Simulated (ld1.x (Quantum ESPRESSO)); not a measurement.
# A PAW potential for I, from input to tests

Task: generate the file, and judge it by its errors in other configurations, its logarithmic derivatives, its ghosts and its cutoff.

The numbers are computed with ld1.x (Quantum ESPRESSO) 7.5 (PBEsol, scalar-relativistic, spin-unpolarised reference atom).

## 1. Starting point

The settings as typed:

| Quantity | Value |
| --- | --- |
| element | iodine (I, Z = 53) |
| type | PAW |
| frozen core | [Kr] |
| valence charge | 17 |
| reference configuration | 4d10 5s2 5p5 |
| partial waves | 5s (bound): rcut 1.30, rcutus 1.65 bohr; 5s channel at 0.9 Ry: rcut 1.30, rcutus 1.65 bohr; 5p (bound): rcut 1.75, rcutus 2.15 bohr; 5p channel at 0.05 Ry: rcut 1.75, rcutus 2.15 bohr; 4d (bound): rcut 1.05, rcutus 1.15 bohr; 4d channel at -2 Ry: rcut 1.05, rcutus 1.15 bohr |
| local potential | all-electron potential smoothed inside 0.90 bohr (lloc = -1) |
| core correction | Bessel-smoothed model core inside 1.00 bohr |
| augmentation charge | PSQ, inside the norm-conserving radii |

## 2. Generating the potential

The input, I.in:

```
 &input
   title='I', zed=53., rel=1, dft='PBESOL', iswitch=3,
   config='[Kr] 4d10 5s2 5p5',
   nld=3, rlderiv=2.35, eminld=-6.0, emaxld=5.0, deld=0.02
 /
 &inputp
   pseudotype=3, lpaw=.true., tm=.true., lloc=-1, rcloc=0.90,
   nlcc=.true., new_core_ps=.true., rcore=1.00,
   which_augfun='PSQ', rmatch_augfun_nc=.true.,
   file_pseudopw='I.UPF', file_wfcaegen='ae.wfc', file_wfcncgen='nc.wfc', file_beta='beta', file_chi='chi', file_wfcusgen='us.wfc'
 /
6
5S  1  0   2.00   0.00  1.30  1.65  0.0
5S  1  0   0.00   0.90  1.30  1.65  0.0
5P  2  1   5.00   0.00  1.75  2.15  0.0
5P  2  1   0.00   0.05  1.75  2.15  0.0
4D  3  2  10.00   0.00  1.05  1.15  0.0
4D  3  2   0.00  -2.00  1.05  1.15  0.0
 &test
   configts(1)='4d10 5s2 5p5'
 /
```

Command:

```sh
$ ld1.x < I.in > I.out
```

Output in I.out (without the banner and most projector matrices):

```text
     Program LD1 v.7.5
     --------------------------- All-electron run ----------------------------

     I
     scalar relativistic calculation

     atomic number is 53.00
     dft =PBESOL   lsd =0 sic =0 latt =0  beta=0.20 tr2=1.0E-14
     Exchange-correlation= PBESOL
                           (   1   4  10   8   0   0   0)
     mesh =1247 r(mesh) =  99.95380 a.u. xmin = -7.00 dx = 0.01250
     1 Ry =  13.60569312 eV, c = 137.03599908

     n l     nl                  e(Ry)          e(Ha)          e(eV)
     1 0     1S 1( 2.00)     -2423.1522     -1211.5761    -32968.6655
     2 0     2S 1( 2.00)      -374.4034      -187.2017     -5094.0174
     2 1     2P 1( 6.00)      -336.0910      -168.0455     -4572.7508
     3 0     3S 1( 2.00)       -75.5480       -37.7740     -1027.8832
     3 1     3P 1( 6.00)       -63.1349       -31.5674      -858.9936
     4 0     4S 1( 2.00)       -13.2540        -6.6270      -180.3301
     4 1     4P 1( 6.00)        -9.3621        -4.6811      -127.3785
     3 2     3D 1(10.00)       -44.5332       -22.2666      -605.9049
     4 2     4D 1(10.00)        -3.6904        -1.8452       -50.2098
     5 0     5S 1( 2.00)        -1.2824        -0.6412       -17.4481
     5 1     5P 1( 5.00)        -0.5217        -0.2608        -7.0974

     final scf error:  6.9E-15 reached in  24 iterations

     Etot =  -14226.855743 Ry,   -7113.427871 Ha, -193566.233338 eV

     Ekin =   14932.528507 Ry,    7466.264254 Ha,  203167.400422 eV
     Encl =  -34430.723132 Ry,  -17215.361566 Ha, -468453.852935 eV
     Eh   =    5627.370299 Ry,    2813.685150 Ha,   76564.273384 eV
     Exc  =    -356.031418 Ry,    -178.015709 Ha,   -4844.054210 eV

     normalization and overlap integrals

     s(1S/1S) =  1.000000  <r> =   0.0272  <r2> =    0.0010  r(max) =   0.0175
     s(2S/2S) =  1.000000  <r> =   0.1172  <r2> =    0.0162  r(max) =   0.0995
     s(2P/2P) =  1.000000  <r> =   0.1025  <r2> =    0.0128  r(max) =   0.0794
     s(3S/3S) =  1.000000  <r> =   0.3143  <r2> =    0.1129  r(max) =   0.2843
     s(3P/3P) =  1.000000  <r> =   0.3123  <r2> =    0.1131  r(max) =   0.2807
     s(4S/4S) =  1.000000  <r> =   0.7401  <r2> =    0.6189  r(max) =   0.6820
     s(4P/4P) =  1.000000  <r> =   0.7922  <r2> =    0.7153  r(max) =   0.7169
     s(3D/3D) =  1.000000  <r> =   0.2887  <r2> =    0.0986  r(max) =   0.2327
     s(4D/4D) =  1.000000  <r> =   0.9219  <r2> =    0.9959  r(max) =   0.7825
     s(5S/5S) =  1.000000  <r> =   1.9635  <r2> =    4.3733  r(max) =   1.6984
     s(5P/5P) =  1.000000  <r> =   2.4695  <r2> =    7.0537  r(max) =   2.0233

     ------------------------ End of All-electron run ------------------------

     --------------------- Generating PAW atomic setup --------------------

      Generating local potential from pseudized AE potential:
      Matching radius rcloc =   0.9000

      Local pseudo, rcloc= 0.909 Estimated cut-off energy=    29.95 Ry

      Computing core charge for nlcc:

       r > 1.00 : true rho core
      Core charge pseudized with two Bessel functions
      Integrated core pseudo-charge :  12.91
      Wfc-us  5S rcutus= 1.657  Estimated cut-off energy=    15.97 Ry
      Wfc-us  5S rcutus= 1.657  Estimated cut-off energy=    19.13 Ry
      Wfc-us  5P rcutus= 2.127  Estimated cut-off energy=    16.72 Ry
      Wfc-us  5P rcutus= 2.127  Estimated cut-off energy=    17.73 Ry
      Wfc-us  4D rcutus= 1.138  Estimated cut-off energy=    90.36 Ry
      Wfc-us  4D rcutus= 1.138  Estimated cut-off energy=    98.64 Ry

     Required augmentation: PSQ   radius:    2.150000

     Q pseudized with Bessel functions
     Expected ecutrho=     383.9574 due to l1=  2   l2=  2

     Estimated PAW energy = -545.257571 Ryd

     The PAW screened D coefficients
     2.10155     2.12547     0.00000     0.00000     0.00000     0.00000
     2.12547     2.15362     0.00000     0.00000     0.00000     0.00000
     0.00000     0.00000     1.52984     1.30920     0.00000     0.00000
     0.00000     0.00000     1.30920     1.12182     0.00000     0.00000
     0.00000     0.00000     0.00000     0.00000     0.77166     0.50393
     0.00000     0.00000     0.00000     0.00000     0.50393     0.33686

     The PAW descreened D coefficients (US)
     4.58637     4.21981     0.00000     0.00000     0.00000     0.00000
     4.21981     3.87132     0.00000     0.00000     0.00000     0.00000
     0.00000     0.00000     1.63599     1.28809     0.00000     0.00000
     0.00000     0.00000     1.28809     1.00758     0.00000     0.00000
     0.00000     0.00000     0.00000     0.00000     5.43107     3.39120
     0.00000     0.00000     0.00000     0.00000     3.39120     2.15454

     ------------------- End of pseudopotential generation -------------------

     [... the all-electron block is printed once more ...]


     Computing logarithmic derivative in   2.33609
     Computing logarithmic derivative in   2.33609
     Computing the partial wave expansion
     R is outside the sphere for l=    0 j= 0.00
     R is outside the sphere for l=    0 j= 0.00
     R is outside the sphere for l=    1 j= 0.00
     R is outside the sphere for l=    1 j= 0.00
     R is outside the sphere for l=    2 j= 0.00
     R is outside the sphere for l=    2 j= 0.00

     ---------------------- Testing the pseudopotential ----------------------

     I
     scalar relativistic calculation

     atomic number is 53.00   valence charge is 17.00
     dft = SLA  PW   PSX  PSC   lsd =0 sic =0 latt =0  beta=0.20 tr2=1.0E-14
     mesh =1247 r(mesh) =  99.95380 xmin = -7.00 dx = 0.01250

     n l     nl             e AE (Ry)        e PS (Ry)    De AE-PS (Ry)
     3 2     4D   1(10.00)       -3.69035       -3.69040        0.00005
     1 0     5S   1( 2.00)       -1.28241       -1.28242        0.00001
     2 1     5P   1( 5.00)       -0.52165       -0.52165        0.00000

     eps = 5.2E-15  iter =  4

     Etot =  -14226.855743 Ry,   -7113.427871 Ha, -193566.233338 eV
     Etotps =  -545.257864 Ry,    -272.628932 Ha,   -7418.611175 eV

     Ekin =     380.377964 Ry,     190.188982 Ha,    5175.305842 eV
     Encl =    -755.997658 Ry,    -377.998829 Ha,  -10285.872132 eV
     Ehrt =     186.393162 Ry,      93.196581 Ha,    2536.008156 eV
     Ecxc =    -356.031332 Ry,    -178.015666 Ha,   -4844.053041 eV
     (Ecc =     -30.704913 Ry,     -15.352456 Ha,    -417.761618 eV)

     ---------------------- End of pseudopotential test ----------------------
```

It took 2.1 s on 1 thread, shared host. (Generation and the later configuration tests together.)

Partial waves on a coarse radial grid (AE all-electron, PS pseudo):

```tsv
r (bohr)	4d AE	4d PS	5p AE	5p PS
0.108	-0.4253	0.0121	-0.0400	0.0067
0.215	-0.5914	0.0879	0.2143	0.0263
0.322	-0.1656	0.2585	0.0904	0.0579
0.430	0.3928	0.5091	-0.1507	0.1004
0.538	0.8196	0.7799	-0.3053	0.1516
0.645	1.0573	0.9974	-0.3326	0.2087
0.752	1.1412	1.1143	-0.2632	0.2698
0.860	1.1210	1.1206	-0.1370	0.3330
0.968	1.0403	1.0443	0.0111	0.3955
1.075	0.9318	0.9322	0.1575	0.4548
1.182	0.8145	0.8145	0.2912	0.5097
1.290	0.6990	0.6990	0.4071	0.5594
1.398	0.5926	0.5926	0.5022	0.6025
1.505	0.4987	0.4987	0.5763	0.6383
1.612	0.4169	0.4169	0.6321	0.6670
1.720	0.3461	0.3461	0.6718	0.6889
1.828	0.2862	0.2862	0.6970	0.7038
1.935	0.2364	0.2364	0.7101	0.7119
2.042	0.1946	0.1946	0.7133	0.7135
2.150	0.1596	0.1596	0.7084	0.7084
2.258	0.1307	0.1307	0.6970	0.6970
2.365	0.1071	0.1071	0.6807	0.6807
2.472	0.0876	0.0876	0.6605	0.6605
2.580	0.0715	0.0715	0.6373	0.6373
2.688	0.0583	0.0583	0.6120	0.6120
2.795	0.0476	0.0476	0.5857	0.5857
```

## 3. Transferability test

The input, I.test.in:

```
 &input
   title='I', zed=53., rel=1, dft='PBESOL', iswitch=2,
   config='[Kr] 4d10 5s2 5p5'
 /
 &test
   file_pseudo='I.UPF', nconf=8,
   configts(1)='4d10 5s2 5p5',
   configts(2)='4d10 5s2 5p4',
   configts(3)='4d10 5s2 5p3',
   configts(4)='4d10 5s2 5p2',
   configts(5)='4d9 5s2 5p5',
   configts(6)='4d10 5s2 5p1',
   configts(7)='4d10 5s1 5p6',
   configts(8)='4d10 5s2 5p5.3'
 /
```

Command:

```sh
$ ld1.x < I.test.in > I.test.out
```

I.test.out, the pseudopotential blocks:

```text
     ---------------------- Testing the pseudopotential ----------------------

     I
     scalar relativistic calculation

     atomic number is 53.00   valence charge is 17.00
     dft =SLA  PW   PSX  PSC   lsd =0 sic =0 latt =0  beta=0.20 tr2=1.0E-14
     mesh =1247 r(mesh) =  99.95380 xmin = -7.00 dx = 0.01250

     n l     nl             e AE (Ry)        e PS (Ry)    De AE-PS (Ry)
     3 2     4D   1(10.00)       -3.69035       -3.69040        0.00005
     1 0     5S   1( 2.00)       -1.28241       -1.28242        0.00001
     2 1     5P   1( 5.00)       -0.52165       -0.52165        0.00000

     eps = 4.8E-15  iter =  4

     Etot =  -14226.855743 Ry,   -7113.427871 Ha, -193566.233339 eV
     Etotps =  -545.257864 Ry,    -272.628932 Ha,   -7418.611175 eV

     Ekin =     380.377964 Ry,     190.188982 Ha,    5175.305844 eV
     Encl =    -755.997658 Ry,    -377.998829 Ha,  -10285.872133 eV
     Ehrt =     186.393162 Ry,      93.196581 Ha,    2536.008156 eV
     Ecxc =    -356.031332 Ry,    -178.015666 Ha,   -4844.053041 eV
     (Ecc =     -30.704913 Ry,     -15.352456 Ha,    -417.761618 eV)

     ---------------------- End of pseudopotential test ----------------------

     ---------------------- Testing the pseudopotential ----------------------

     I
     [...]
     n l     nl             e AE (Ry)        e PS (Ry)    De AE-PS (Ry)
     3 2     4D   1(10.00)       -4.39184       -4.39216        0.00032
     1 0     5S   1( 2.00)       -1.93353       -1.93358        0.00005
     2 1     5P   1( 4.00)       -1.13018       -1.13019        0.00000

     eps = 7.9E-15  iter = 14

     Etot =  -14226.036179 Ry,   -7113.018090 Ha, -193555.082609 eV
     Etotps =  -544.438073 Ry,    -272.219036 Ha,   -7407.457344 eV
     dEtot_ae =       0.819563 Ry
     dEtot_ps =       0.819791 Ry,   Delta E=      -0.000228 Ry

     [...]
     ---------------------- End of pseudopotential test ----------------------

     ---------------------- Testing the pseudopotential ----------------------

     I
     [...]
     n l     nl             e AE (Ry)        e PS (Ry)    De AE-PS (Ry)
     3 2     4D   1(10.00)       -5.18416       -5.18525        0.00109
     1 0     5S   1( 2.00)       -2.65186       -2.65204        0.00018
     2 1     5P   1( 3.00)       -1.80279       -1.80285        0.00005

     eps = 7.8E-15  iter = 10

     Etot =  -14224.574753 Ry,   -7112.287377 Ha, -193535.198896 eV
     Etotps =  -542.976215 Ry,    -271.488108 Ha,   -7387.567758 eV
     dEtot_ae =       2.280989 Ry
     dEtot_ps =       2.281649 Ry,   Delta E=      -0.000660 Ry

     [...]
     ---------------------- End of pseudopotential test ----------------------

     ---------------------- Testing the pseudopotential ----------------------

     I
     [...]
     n l     nl             e AE (Ry)        e PS (Ry)    De AE-PS (Ry)
     3 2     4D   1(10.00)       -6.05132       -6.05393        0.00261
     1 0     5S   1( 2.00)       -3.42221       -3.42272        0.00050
     2 1     5P   1( 2.00)       -2.52540       -2.52564        0.00024

     eps = 4.2E-15  iter = 15

     Etot =  -14222.414945 Ry,   -7111.207473 Ha, -193505.813214 eV
     Etotps =  -540.815677 Ry,    -270.407838 Ha,   -7358.172135 eV
     dEtot_ae =       4.440797 Ry
     dEtot_ps =       4.442187 Ry,   Delta E=      -0.001390 Ry

     [...]
     ---------------------- End of pseudopotential test ----------------------

     ---------------------- Testing the pseudopotential ----------------------

     I
     [...]
     n l     nl             e AE (Ry)        e PS (Ry)    De AE-PS (Ry)
     3 2     4D   1( 9.00)       -4.89000       -4.90923        0.01923  !
     1 0     5S   1( 2.00)       -2.09185       -2.09372        0.00188
     2 1     5P   1( 5.00)       -1.23507       -1.23587        0.00080

     eps = 8.1E-15  iter = 23

     Etot =  -14222.579334 Ry,   -7111.289667 Ha, -193508.049836 eV
     Etotps =  -540.970508 Ry,    -270.485254 Ha,   -7360.278716 eV
     dEtot_ae =       4.276409 Ry
     dEtot_ps =       4.287357 Ry,   Delta E=      -0.010948 Ry

     [...]
     ---------------------- End of pseudopotential test ----------------------

     ---------------------- Testing the pseudopotential ----------------------

     I
     [...]
     n l     nl             e AE (Ry)        e PS (Ry)    De AE-PS (Ry)
     3 2     4D   1(10.00)       -6.98315       -6.98841        0.00526  !
     1 0     5S   1( 2.00)       -4.23395       -4.23514        0.00120
     2 1     5P   1( 1.00)       -3.28763       -3.28832        0.00069

     eps = 7.3E-15  iter = 14

     Etot =  -14219.512137 Ry,   -7109.756068 Ha, -193466.318488 eV
     Etotps =  -537.911610 Ry,    -268.955805 Ha,   -7318.660297 eV
     dEtot_ae =       7.343606 Ry
     dEtot_ps =       7.346254 Ry,   Delta E=      -0.002648 Ry

     [...]
     ---------------------- End of pseudopotential test ----------------------

     ---------------------- Testing the pseudopotential ----------------------

     I
     [...]
     n l     nl             e AE (Ry)        e PS (Ry)    De AE-PS (Ry)
     3 2     4D   1(10.00)       -3.78644       -3.78754        0.00110
     1 0     5S   1( 1.00)       -1.33546       -1.33544       -0.00003
     2 1     5P   1( 6.00)       -0.56078       -0.56080        0.00001

     eps = 4.1E-15  iter = 14

     Etot =  -14226.087998 Ry,   -7113.043999 Ha, -193555.787637 eV
     Etotps =  -544.490123 Ry,    -272.245061 Ha,   -7408.165518 eV
     dEtot_ae =       0.767745 Ry
     dEtot_ps =       0.767742 Ry,   Delta E=       0.000003 Ry

     [...]
     ---------------------- End of pseudopotential test ----------------------

     ---------------------- Testing the pseudopotential ----------------------

     I
     [...]
     n l     nl             e AE (Ry)        e PS (Ry)    De AE-PS (Ry)
     3 2     4D   1(10.00)       -3.50157       -3.50161        0.00003
     1 0     5S   1( 2.00)       -1.10389       -1.10390        0.00001
     2 1     5P   1( 5.30)       -0.35491       -0.35492        0.00000

     eps = 8.0E-15  iter =  8

     Etot =  -14226.986977 Ry,   -7113.493489 Ha, -193568.018880 eV
     Etotps =  -545.389140 Ry,    -272.694570 Ha,   -7420.397277 eV
     dEtot_ae =      -0.131235 Ry
     dEtot_ps =      -0.131276 Ry,   Delta E=       0.000041 Ry

     [...]
     ---------------------- End of pseudopotential test ----------------------
```

Excitation and ionisation energies from 4d10 5s2 5p5, with the error of the potential.

```csv
valence configuration,charge,ΔE all-electron (eV),error AE − PS (meV)
4d10 5s2 5p4,+1,11.151,-3.1
4d10 5s2 5p3,+2,31.034,-9.0
4d10 5s2 5p2,+3,60.420,-19
4d9 5s2 5p5,+1,58.184,-149
4d10 5s2 5p1,+4,99.915,-36
4d10 5s1 5p6,0,10.446,0.0
4d10 5s2 5p5.3,-0.3,-1.786,+0.6
```

## 4. Scattering by logarithmic derivatives

Taken from the files of the generation run. The phase is arctan(r·u′/u) with u = r·R, unwrapped, with energies in Ry. A pole is an energy at which the radial function vanishes at the test radius. The pseudo phase is shifted by a multiple of π to meet the all-electron one at the reference energy. Levels narrower than the energy grid can be missing from the poles. The last column is the largest difference on the grid between −1 and +1 Ry.

| channel | radius (bohr) | reference (Ry) | poles AE | poles PS | window around the reference with phases within 0.05 rad (Ry) | largest difference near zero (rad) |
| --- | --- | --- | --- | --- | --- | --- |
| s | 2.34 | -1.28 | 0.22 | 0.22 | below 3.9 | 0.000 |
| p | 2.34 | -0.52 | 1.78 | 1.77 | the whole range | 0.000 |
| d | 2.34 | -3.69 | -3.64, 4.46 | -3.64, 4.44 | the whole range | 0.002 |

Phases (rad) along the scan:

```tsv
E (Ry)	d AE	d PS	s AE	s PS
-6.00	1.388	1.388	1.361	1.361
-5.48	1.377	1.377	1.346	1.346
-4.96	1.363	1.363	1.327	1.327
-4.44	1.339	1.339	1.301	1.301
-3.92	1.242	1.241	1.265	1.265
-3.40	-1.735	-1.735	1.210	1.210
-2.88	-1.792	-1.792	1.115	1.114
-2.36	-1.825	-1.825	0.903	0.902
-1.84	-1.860	-1.860	0.227	0.226
-1.32	-1.905	-1.905	-0.927	-0.927
-0.80	-1.969	-1.969	-1.337	-1.337
-0.28	-2.072	-2.072	-1.490	-1.490
0.24	-2.267	-2.267	-1.573	-1.573
0.76	-2.708	-2.709	-1.630	-1.630
1.28	-3.547	-3.550	-1.677	-1.677
1.80	-4.146	-4.147	-1.721	-1.722
2.32	-4.404	-4.405	-1.770	-1.771
2.84	-4.534	-4.535	-1.832	-1.834
3.36	-4.612	-4.613	-1.919	-1.929
3.88	-4.667	-4.668	-2.065	-2.106
4.40	-4.708	-4.710	-2.364	-2.626
4.92	-4.744	-4.745	-3.042	-4.159
```

## 5. Cutoff and ghost test in a Bessel basis

A separate test, outside the generator: the pseudo-atom's Hamiltonian at the reference potential is diagonalised in spherical Bessel functions j_l(qr) that vanish at 20 bohr, with q² up to the cutoff.

All-electron valence levels (Ry): 5s -1.2824, 5p -0.5216, 4d -3.6904. The lowest levels of each channel (Ry) by cutoff; the last column sums, over occupied levels, occupation times the distance from the level at 400 Ry. A positive value at high cutoff is not a bound level.

```tsv
cutoff (Ry)	s #1	s #2	p #1	p #2	d #1	f #1	Σ f·Δε (mRy)
8	-2.7753	-1.0103	-0.5203	0.0294	-0.1377	0.1157	36077.9
15	-14.4117	-1.2802	-0.5215	0.0294	-0.7075	0.1157	29834.5
25	-27.1161	-1.2817	-0.5219	-0.0059	-1.7433	0.1157	19473.7
35	-34.8934	-1.2823	-9.6412	-0.5217	-2.6999	0.1157	9905.7
50	-40.4047	-1.2824	-17.6301	-0.5217	-3.4873	0.1157	2031.0
70	-42.2262	-1.2824	-22.1604	-0.5217	-3.6765	0.1157	139.5
100	-42.8616	-1.2825	-24.1755	-0.5217	-3.6889	0.1157	15.4
120	-42.9779	-1.2825	-24.4452	-0.5217	-3.6896	0.1157	8.6
180	-43.0243	-1.2825	-24.5832	-0.5217	-3.6903	0.1157	1.5
200	-43.0259	-1.2825	-24.5875	-0.5217	-3.6903	0.1157	0.8
260	-43.0266	-1.2825	-24.5898	-0.5217	-3.6904	0.1157	0.3
400	-43.0266	-1.2825	-24.5899	-0.5217	-3.6904	0.1157	0.0
```

The sum stays within 10 mRy from 120 Ry and within 1 mRy from 200 Ry. The sum leaves out empty levels, which can need more. Ghost test: ghost states, bound below the all-electron valence or empty levels of the same l: s at -585.4 eV, p at -334.6 eV.

## 6. Outcome

| quantity | value |
| --- | --- |
| cutoffs for 10 and 1 mRy, occupied levels | 120 Ry and 200 Ry |
| bound ghosts | s at -585.41 eV, p at -334.56 eV |
| largest test error (AE − PS) | -149 meV, for 4d9 5s2 5p5 |
| largest phase difference near zero energy, channels read | 0.002 rad |
| lowest eigenvalue of the overlap (Bessel basis) | 0.252 (p) |
| density cutoff estimated by the generator | 384 Ry |

**Reading.** It has a bound ghost (s, p), a state that the atom doesn't have, and that rules the file out. By total energies transferability is fair for so large an energy: the largest error is 149 meV on 58.2 eV, for 4d9 5s2 5p5. That test lies far up in energy; among those under 40 eV, nearer to bonding, the largest error is 9.0 meV. It counts as hard, with 120 Ry needed at the looser tolerance. The slowest occupied level is 4d: taken alone it needs 120 Ry to come within 1 mRy, against 25 Ry for 5s. Near zero energy the phases of the channels with partial waves agree within 0.002 rad. All of this concerns the isolated atom, not yet a solid.
